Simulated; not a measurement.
# Al3InH: what a guessed cell relaxes into

The task: take a trial cell of Al3InH to zero force and stress.

Program: an electronic-structure code. Level of theory: DFT PBE, scalar-relativistic, plane waves, PAW. These are calculated values, not measurements.

## (1) The structure to begin with

The structure is cubic, space group Pm-3m (No. 221). The conventional cell has a = 4.104 Å, b = 4.104 Å, c = 4.104 Å, α = 90.00°, β = 90.00°, γ = 90.00°. Al (site symmetry 4/mmm) has 2 H at 2.05 Å as nearest neighbours. In (site symmetry m-3m) has 12 Al at 2.90 Å as nearest neighbours. Around H (site symmetry m-3m) lie 6 Al at 2.05 Å.

Coordinates:

```
Al In H
1.0
     4.10389    0.00000    0.00000
     0.00000    4.10389    0.00000
     0.00000    0.00000    4.10389
Al In H
3 1 1
Direct
  0.00000 0.50000 0.50000
  0.50000 0.00000 0.50000
  0.50000 0.50000 0.00000
  0.00000 0.00000 0.00000
  0.50000 0.50000 0.50000
```

A structure generator made this guess: species swapped into a database cell of ScCo3C (Pm-3m, No. 221), with In on the Sc sites, Al on the Co sites and H on the C sites. Lengths come from tabulated atomic sizes and are only a guess.

## (2) A first look at the guess

input.yaml reads:

```yaml
crystal:
  lattice:
    - [4.10389227, 0.0, 0.0]
    - [0.0, 4.10389227, 0.0]
    - [0.0, 0.0, 4.10389227]
  atoms:
    - { symbol: Al, position: [0.0, 0.5, 0.5] }
    - { symbol: Al, position: [0.5, 0.0, 0.5] }
    - { symbol: Al, position: [0.5, 0.5, 0.0] }
    - { symbol: In, position: [0.0, 0.0, 0.0] }
    - { symbol: H, position: [0.5, 0.5, 0.5] }
basis:
  ecutwfc: 420
kpoints:
  mp_grid: { grid: [4, 4, 4] }
hamiltonian:
  xc: pbe
scf:
  occupations: { method: gaussian, width: 0.1 }
  lower_state_search: "off"
output:
  forces: true
  stress: true
  eigenvalues: true
```

Started as:

```
> dft run input.yaml --threads 1 --pin off --max-ram 2048MiB --backend cpu --events-out ev --progress --plain --runs-dir out
```

The log of the run (excerpt; [...] marks lines left out):

```text
[...]
SCF converged after 6 iterations
Free energy (F): -7224.830331 eV
[...]
E sigma→0 (E₀):  -7224.830267 eV
Entropy (-TS):   -0.000129 eV (-0.026 meV/atom)
Fermi energy:    10.107372 eV
[...]
--- Forces (eV/Å), atoms counted from 1 ---
  atom   1  Al     0.00000000     0.00000000    -0.00000000
  atom   2  Al    -0.00000000    -0.00000000     0.00000000
  atom   3  Al     0.00000000    -0.00000000    -0.00000000
  atom   4  In     0.00000000     0.00000000     0.00000000
  atom   5  H      0.00000000    -0.00000000     0.00000000
[...]
--- Stress (GPa, compression-positive) ---
       10.671529       0.000000       0.000000
        0.000000      10.671529       0.000000
        0.000000       0.000000      10.671529
  P = ⅓ Tr σ = 10.6715 GPa (106.715 kbar)
--- Band table (eV; the first three rows and the last of 10) ---
  k-point 0: bands = ["-4.5698", "-4.5698", "-4.4959", "-4.4959", "-4.4959", "-1.9101", "4.8335", "6.9443", "6.9443", "6.9443", "8.9305", "8.9305", "15.0532", "15.0532", "15.0532", "15.4004", "15.4004"]
[...]
```

Wall time 1.1 s (1 thread of Arm Neoverse V1, shared host); peak memory 0.29 GiB.

Read-out: pressure 10.7 GPa, largest force 0.00 eV/Å, gap on this mesh none (metal). A guess like this is first relaxed loosely on the coarse mesh.

## (3) Rough relaxation on the coarse mesh

Edit input.yaml of step 2 so:

```diff
@@ -24 +24,6 @@
   eigenvalues: true
+relax:
+  adjacent_minimum: "off"
+  f_tol: 0.04
+  max_steps: 70
+  cell: { stress_tol: 0.4 }
```

Started as:

```
> dft run input.yaml --threads 1 --pin off --max-ram 2048MiB --backend cpu --events-out ev --progress --plain --runs-dir out
```

The log of the run (excerpt; [...] marks lines left out):

```text
Warning: RAYON_NUM_THREADS=1 ignored (pool sized by the plan → 1); use --threads N
[...]
Pseudopotentials: kind: paw
Pseudopotential: Al, paw, valence charge 3, recommended cutoff 420 eV (normal), Al.paw
Pseudopotential: In, paw, valence charge 13, recommended cutoff 420 eV (normal), In.paw
Pseudopotential: H, paw, valence charge 1, recommended cutoff 420 eV (normal), H.paw
Functional definition: PBE
[...]
Crystal: 5 atoms, lattice volume = 69.117 Å³
Basis set: ecut = 420 eV, 1357 PW (Γ), exchange–correlation on 60×60×60 points (8 copies of the dense FFT grid, shifted against one another)
Bands: 17, of which v1, the nominal top of the filled ones, is band 12 counted from 1 (11 counted from 0)
Symmetry: 48 space group operations
Space group: Pm-3m (ITA 221), of the structure as read, at distance tolerance 4.1e-5 Å
k-points: 10 of 64
[...]
--- Relaxed structure (2 steps of the walk, 2 accepted, 1 SCFs on fresh bases) ---
  F+E_penalty+E_count = -7225.09445056 eV   max|allowed force component| = 9.466e-31 eV/Å   (the final SCF, on the basis selected at the relaxed cell)
  cell:  # Å, volume = 79.7267 Å³
    - [4.3039570181625, 1.0265357066860872e-33, -5.135813185032629e-34]
    - [1.0265357066860872e-33, 4.3039570181625, 0.0]
    - [-5.135813185032629e-34, 0.0, 4.3039570181625]
  atoms:
    - { symbol: Al, position: [-4.301857032799185e-36, 0.5000000000000001, 0.5000000000000001] }
    - { symbol: Al, position: [0.5000000000000001, -2.786430123517666e-36, 0.5000000000000001] }
    - { symbol: Al, position: [0.5000000000000001, 0.5000000000000001, -1.5643116482906108e-36] }
    - { symbol: In, position: [6.804755670064146e-35, -2.2975827334268313e-36, 3.910779120726521e-37] }
    - { symbol: H, position: [0.5000000000000001, 0.5000000000000001, 0.5000000000000001] }
```

It took 3.5 s on 1 thread of Arm Neoverse V1, shared host; peak memory 0.31 GiB.

The steps of the relaxation:

| step | E - E(step 1) (eV/cell) | largest force component (eV/Å) | pressure (GPa) | volume (Å³) |
| --- | --- | --- | --- | --- |
| 1 | 0.0000 | 0.0000 | 10.67 | 69.12 |
| 2 | -0.2568 | 0.0000 | -0.27 | 79.73 |
| 3 | -0.2641 | 0.0000 | -0.22 | 79.73 |

Step 1 is the start. Step 3 repeats the geometry before it on a plane-wave basis chosen anew for that cell, so its energy need not be comparable with the rows above.

|  | before | after | change |
| --- | --- | --- | --- |
| a (Å) | 4.104 | 4.304 | +4.9 % |
| b (Å) | 4.104 | 4.304 | +4.9 % |
| c (Å) | 4.104 | 4.304 | +4.9 % |
| volume (Å³/atom) | 13.82 | 15.95 | +15.3 % |
| shortest distance (Å) | 2.052 | 2.152 | +4.9 % |
| space group (0.01 Å) | Pm-3m | Pm-3m | same |

Forces and stress were held to the start's 48 operations: a distortion of lower symmetry was not tested.

## (4) Final relaxation

The end of the coarse run is made exact in the group found at a tolerance of 0.06 Å and reduced to its primitive cell.

input.yaml reads:

```yaml
crystal:
  lattice:
    - [4.3039570182, 0.0, 0.0]
    - [0.0, 4.3039570182, 0.0]
    - [0.0, 0.0, 4.3039570182]
  atoms:
    - { symbol: Al, position: [0.0, 0.5, 0.5] }
    - { symbol: Al, position: [0.5, 0.0, 0.5] }
    - { symbol: Al, position: [0.5, 0.5, 0.0] }
    - { symbol: In, position: [0.0, 0.0, 0.0] }
    - { symbol: H, position: [0.5, 0.5, 0.5] }
basis:
  ecutwfc: 420
kpoints:
  mp_grid: { grid: [10, 10, 10] }
hamiltonian:
  xc: pbe
scf:
  occupations: { method: gaussian, width: 0.1 }
output:
  forces: true
  stress: true
  eigenvalues: true
  write_density: true
  write_potential: true
  elf: true
  volumetric_format: npy
relax:
  adjacent_minimum: "off"
  f_tol: 0.01
  max_steps: 80
  cell: { stress_tol: 0.05 }
```

Started as:

```
> dft run input.yaml --threads 1 --pin off --max-ram 2048MiB --backend cpu --events-out ev --progress --plain --runs-dir out
```

The log of the run (excerpt; [...] marks lines left out):

```text
Warning: RAYON_NUM_THREADS=1 ignored (pool sized by the plan → 1); use --threads N
[...]
Pseudopotentials: kind: paw
Pseudopotential: Al, paw, valence charge 3, recommended cutoff 420 eV (normal), Al.paw
Pseudopotential: In, paw, valence charge 13, recommended cutoff 420 eV (normal), In.paw
Pseudopotential: H, paw, valence charge 1, recommended cutoff 420 eV (normal), H.paw
Functional definition: PBE
[...]
Crystal: 5 atoms, lattice volume = 79.727 Å³
Basis set: ecut = 420 eV, 1551 PW (Γ), exchange–correlation on 60×60×60 points (8 copies of the dense FFT grid, shifted against one another)
Bands: 17, of which v1, the nominal top of the filled ones, is band 12 counted from 1 (11 counted from 0)
Symmetry: 48 space group operations
Space group: Pm-3m (ITA 221), of the structure as read, at distance tolerance 4.3e-5 Å
k-points: 56 of 1000
[...]
--- Relaxed structure (2 steps of the walk, 2 accepted, 1 SCFs on fresh bases) ---
  F+E_penalty+E_count = -7224.97577268 eV   max|allowed force component| = 1.565e-30 eV/Å   (the final SCF, on the basis selected at the relaxed cell)
  cell:  # Å, volume = 79.9014 Å³
    - [4.307097826322254, 1.2839532962581572e-34, 6.419766481290786e-35]
    - [1.2839532962581572e-34, 4.307097826322254, 0.0]
    - [6.419766481290786e-35, 0.0, 4.307097826322254]
  atoms:
    - { symbol: Al, position: [3.9329200036761275e-37, 0.5000000000000001, 0.5000000000000001] }
    - { symbol: Al, position: [0.5000000000000001, -1.9664600018377764e-38, 0.5000000000000001] }
    - { symbol: Al, position: [0.5000000000000001, 0.5000000000000001, 1.7479644460783056e-38] }
    - { symbol: In, position: [-7.137521488152929e-37, 4.173265115011866e-37, 1.7479644460782688e-38] }
    - { symbol: H, position: [0.5000000000000001, 0.5000000000000001, 0.5000000000000001] }
```

Run time: 15 s. Hardware: 1 thread of Arm Neoverse V1, shared host; peak memory 0.37 GiB.

The steps of the relaxation:

```csv
step,energy from step 1 (eV/cell),largest force component (eV/Å),pressure (GPa),volume (Å³)
1,0.0000,0.0000,0.09,79.73
2,0.0000,0.0000,-0.04,79.90
3,0.0000,0.0000,-0.04,79.90
```

Step 1 is the start. Step 3 repeats the geometry before it on a plane-wave basis chosen anew for that cell, so its energy need not be comparable with the rows above.

|  | before | after | change |
| --- | --- | --- | --- |
| a (Å) | 4.304 | 4.307 | +0.1 % |
| b (Å) | 4.304 | 4.307 | +0.1 % |
| c (Å) | 4.304 | 4.307 | +0.1 % |
| volume (Å³/atom) | 15.95 | 15.98 | +0.2 % |
| shortest distance (Å) | 2.152 | 2.154 | +0.1 % |
| space group (0.01 Å) | Pm-3m | Pm-3m | same |

Forces and stress were held to the start's 48 operations: a distortion of lower symmetry was not tested.

Density in a lattice plane of the grid's cell (edges 4.31 and 4.31 Å, at 0.500 of the third edge), which holds Al and H.

Ten even steps from '0' (0.07 e/Å³) to '9' (1.66 e/Å³):
```
000000000000000000000000
000000000000000000000000
000000000000000000000000
000000000000000000000000
000000000000000000000000
000000000001110000000000
000000000111111100000000
000000001122322110000000
000000011235653211000000
000000011247974211000000
000000011235653211000000
000000001122322110000000
000000000111111100000000
000000000001110000000000
000000000000000000000000
000000000000000000000000
000000000000000000000000
000000000000000000000000
000000000000000000000000
000000000000000000000000
```
Columns run along the first of these edges and rows up along the second, over one cell in 24 and 20 even steps from the bottom left corner. Atoms in the plane (fractional): Al at (0.00, 0.50), Al at (0.50, 0.00), H at (0.50, 0.50).

ELF in the same plane.

Ten even steps from ' ' (0.06) to '@' (1.00):
```
  ....::--==++++--..  ..--..  ..--++++==--::....
......::--==++++==::          ::==++++==--::....
::::::----====++++==::......::==++++====----::::
================================================
++++++++====------======++======------====++++++
==++++++++==--------==++++++==--------==++++++++
::::--==++====----==++**##**++==----====++==--::
      ::==========**%%%%@@%%%%**==========::    
--..    --======++##@@@@@@@@@@##++======--    ..
++--    ::==++++**%%@@@@@@@@@@%%**++++==::    --
--..    --======++##@@@@@@@@@@##++======--    ..
      ::==========**%%%%@@%%%%**==========::    
::::--==++====----==++**##**++==----====++==--::
==++++++++==--------==++++++==--------==++++++++
++++++++====------======++======------====++++++
================================================
::::::----====++++==::......::==++++====----::::
......::--==++++==::          ::==++++==--::....
  ....::--==++++--..  ..--..  ..--++++==--::....
    ..::--==++++--    --++--    --++++==--::..  
```
Columns run along the first of these edges and rows up along the second, over one cell in 24 and 20 even steps from the bottom left corner. Atoms in the plane (fractional): Al at (0.00, 0.50), Al at (0.50, 0.00), H at (0.50, 0.50).

Both are smooth fields of the valence electrons: close to the nuclei they are not physical.

Outside the cores ELF peaks at 1.00 at H; 0.70 on the Al–In line, 1.0 Å from Al; 0.55 in the shell around Al, 1.0 Å from Al.

## (5) A further run, with the input changed

input.yaml reads:

```yaml
crystal:
  lattice:
    - [4.3070978263, 0.0, 0.0]
    - [0.0, 4.3070978263, 0.0]
    - [0.0, 0.0, 4.3070978263]
  atoms:
    - { symbol: Al, position: [0.0, 0.5, 0.5] }
    - { symbol: Al, position: [0.5, 0.0, 0.5] }
    - { symbol: Al, position: [0.5, 0.5, 0.0] }
    - { symbol: In, position: [0.0, 0.0, 0.0] }
    - { symbol: H, position: [0.5, 0.5, 0.5] }
  symmetry: { detect: false }
basis:
  ecutwfc: 420
kpoints:
  mp_grid: { grid: [10, 10, 10] }
hamiltonian:
  xc: pbe
scf:
  occupations: { method: gaussian, width: 0.1 }
output:
  forces: true
  eigenvalues: true
  stress: true
```

Started as:

```
> dft run input.yaml --threads 1 --pin off --max-ram 2048MiB --backend cpu --events-out ev --progress --plain --runs-dir out
```

The log of the run:

```text
Warning: RAYON_NUM_THREADS=1 ignored (pool sized by the plan → 1); use --threads N
Engine: dft, aarch64-unknown-linux-gnu
Pseudopotentials: kind: paw
Pseudopotential: Al, paw, valence charge 3, recommended cutoff 420 eV (normal), Al.paw
Pseudopotential: In, paw, valence charge 13, recommended cutoff 420 eV (normal), In.paw
Pseudopotential: H, paw, valence charge 1, recommended cutoff 420 eV (normal), H.paw
Functional definition: PBE
  parameter kappa = 0.804
  parameter beta = 0.06672455060314922
  exchange = pbe_x(kappa = kappa, mu = beta*pi^2/3)
  correlation = pbe_c(beta = beta)
Crystal: 5 atoms, lattice volume = 79.901 Å³
Basis set: ecut = 420 eV, 1551 PW (Γ), exchange–correlation on 60×60×60 points (8 copies of the dense FFT grid, shifted against one another)
Bands: 17, of which v1, the nominal top of the filled ones, is band 12 counted from 1 (11 counted from 0)
Symmetry: 1 space group operations
k-points: 504 of 1000 (time reversal used)
Non-local potential: Al, projectors of the file, l = 0: 2, l = 1: 2, l = 2: 1
Non-local potential: In, projectors of the file, l = 0: 2, l = 1: 2, l = 2: 2, l = 3: 2
Non-local potential: H, projectors of the file, l = 0: 2, l = 1: 1
PAW form: soft (Blöchl's): semilocal exchange-correlation on the pseudo side does not see the compensation charge
PAW one-centre angular grid: Al, 110 points (default); XC on 64 Gauss nodes
PAW one-centre angular grid: In, 590 points (default); XC on 64 Gauss nodes
PAW one-centre angular grid: H, 110 points (default); XC on 64 Gauss nodes
Initial density: superposition of atomic densities (neutral atoms: chi_scale 0, normalization atom), corrected by the library's trained network
Initial wavefunctions: pseudopotential atomic-orbital guess
Functional: x = pbe(κ = 0.804, μ = 0.2195149727645171), c = pbe(β = 0.06672455060314922)
SCF iter   1: F=—  HF=-7224.983518 eV  |F-HF|=—  |Δ(HF+E_count)|=         —  Δρ=3.19e-3  dr2=2.33e-2  ethr=1.77e-3  ⟨swp⟩=7.0  Hψ=52904  notcnv=0
preconditioner: auto → Kerker (q_TF=auto, 2.217 Å⁻¹)  [metal: Δε(μ)=0.028 eV  Ē_g=11.754 eV  σ=0.100 eV  W_gap=0.15  n_scr=18 (ndim 8)  ℏωp=19.9 eV  f_vac=0.000  D(μ)=1.33/eV (n_scr^D=6)]
SCF iter   2: F=—  HF=-7224.977909 eV  |F-HF|=—  |Δ(HF+E_count)|=   5.61e-3  Δρ=1.69e-3  dr2=7.69e-3  ethr=1.01e-4  ⟨swp⟩=1.0  Hψ=12600  notcnv=0
SCF iter   3: F=—  HF=-7224.975727 eV  |F-HF|=—  |Δ(HF+E_count)|=   2.18e-3  Δρ=7.60e-4  dr2=4.82e-4  ethr=3.34e-5  ⟨swp⟩=2.1  Hψ=10665  notcnv=0
SCF iter   4: F=—  HF=-7224.975568 eV  |F-HF|=—  |Δ(HF+E_count)|=   1.60e-4  Δρ=2.68e-4  dr2=4.00e-5  ethr=2.09e-6  ⟨swp⟩=2.3  Hψ=13155  notcnv=0
SCF iter   5: F=—  HF=-7224.975775 eV  |F-HF|=—  |Δ(HF+E_count)|=   2.07e-4  Δρ=9.07e-5  dr2=4.30e-6  ethr=1.74e-7  ⟨swp⟩=2.0  Hψ=13844  notcnv=0
SCF iter   6: F=—  HF=-7224.975773 eV  |F-HF|=—  |Δ(HF+E_count)|=   1.86e-6  Δρ=2.75e-5  dr2=4.07e-7  ethr=1.87e-8  ⟨swp⟩=2.0  Hψ=10657  notcnv=0
Error: SIGTERM received: cancelled by the caller after 6 completed SCF iterations
```

Run time: 48 s. Hardware: 1 thread of Arm Neoverse V1, shared host.

## (6) Reading the log

The clock ran out, after 6 SCF iterations. It gives no final result.

The size of the job: 5 atoms, 17 bands, 6 SCF cycles over all loops.

Fix: allow more time or more cores.

## (7) Outcome

| quantity | value |
| --- | --- |
| symmetry at the end (tolerance 0.05 Å) | space group Pm-3m (No. 221) |
| conventional cell | a = 4.307 Å, b = 4.307 Å, c = 4.307 Å, α = 90.00°, β = 90.00°, γ = 90.00° |
| volume | 15.98 Å³/atom |
| energy over the elements (uncorrected; H, N, O, F and Cl as molecules) | +0.25 eV/atom |
| gap on the mesh | none (metal) |

**Reading.** The space group Pm-3m (No. 221) is kept, and the volume per atom grows by 15.6 % from the first guess. With a positive formation energy it can't be a ground state. No finished test with a distortion of lower symmetry is shown, so the end may be a saddle point.
